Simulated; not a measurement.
# Sb2Au: the cost of one run

Program: an electronic-structure code. Level of theory: DFT PBE, scalar-relativistic, plane waves, PAW. These are calculated values, not measurements.

1 further run of the same task is left out (it didn't finish).

## 1. The starting structure

The structure is tetragonal, space group P4_2/mnm (No. 136). The conventional cell has a = 6.072 Å, b = 6.072 Å, c = 4.150 Å, α = 90.00°, β = 90.00°, γ = 90.00°. Sb (site symmetry m2m) is surrounded by 3 Au at 2.63 to 2.66 Å. Around Au (site symmetry mmm) lie 6 Sb at 2.63 to 2.66 Å.

Coordinates:

```cif
data_structure
_symmetry_space_group_name_H-M 'P4_2/mnm'
_symmetry_Int_Tables_number 136
_cell_length_a 6.0720
_cell_length_b 6.0720
_cell_length_c 4.1503
_cell_angle_alpha 90.000
_cell_angle_beta 90.000
_cell_angle_gamma 90.000
_cell_volume 153.02
loop_
_atom_site_label
_atom_site_type_symbol
_atom_site_symmetry_multiplicity
_atom_site_Wyckoff_symbol
_atom_site_fract_x
_atom_site_fract_y
_atom_site_fract_z
_atom_site_occupancy
Sb1 Sb 4 f 0.30660 0.30660 0.00000 1
Au1 Au 2 a 0.00000 0.00000 0.00000 1
```

A structure generator made this guess: species swapped into a database cell of Te2Ir (P4_2/mnm, No. 136), with Sb on the Te sites and Au on the Ir sites. Lengths come from tabulated atomic sizes and are only a guess.

## 2. The guess as it stands, on a coarse mesh

The input, input.yaml:

```yaml
crystal:
  lattice:
    - [6.07196811, 0.0, 0.0]
    - [0.0, 6.07196811, 0.0]
    - [0.0, 0.0, 4.15027805]
  atoms:
    - { symbol: Sb, position: [0.3066, 0.3066, 0.0] }
    - { symbol: Sb, position: [0.1934, 0.8066, 0.5] }
    - { symbol: Sb, position: [0.6934, 0.6934, 0.0] }
    - { symbol: Sb, position: [0.8066, 0.1934, 0.5] }
    - { symbol: Au, position: [0.0, 0.0, 0.0] }
    - { symbol: Au, position: [0.5, 0.5, 0.5] }
basis:
  ecutwfc: 420
kpoints:
  mp_grid: { grid: [4, 4, 4] }
hamiltonian:
  xc: pbe
scf:
  occupations: { method: gaussian, width: 0.1 }
  lower_state_search: "off"
output:
  forces: true
  stress: true
  eigenvalues: true
```

Run with:

```sh
> dft run input.yaml --threads 1 --pin off --max-ram 2560MiB --backend cpu --events-out ev --progress --plain --runs-dir out
```

What time and memory should one allow on 1 thread of Intel Xeon at 2.80GHz (Skylake/Cascade Lake), shared host?

About 7.2 s, with a peak of 0.52 GiB.
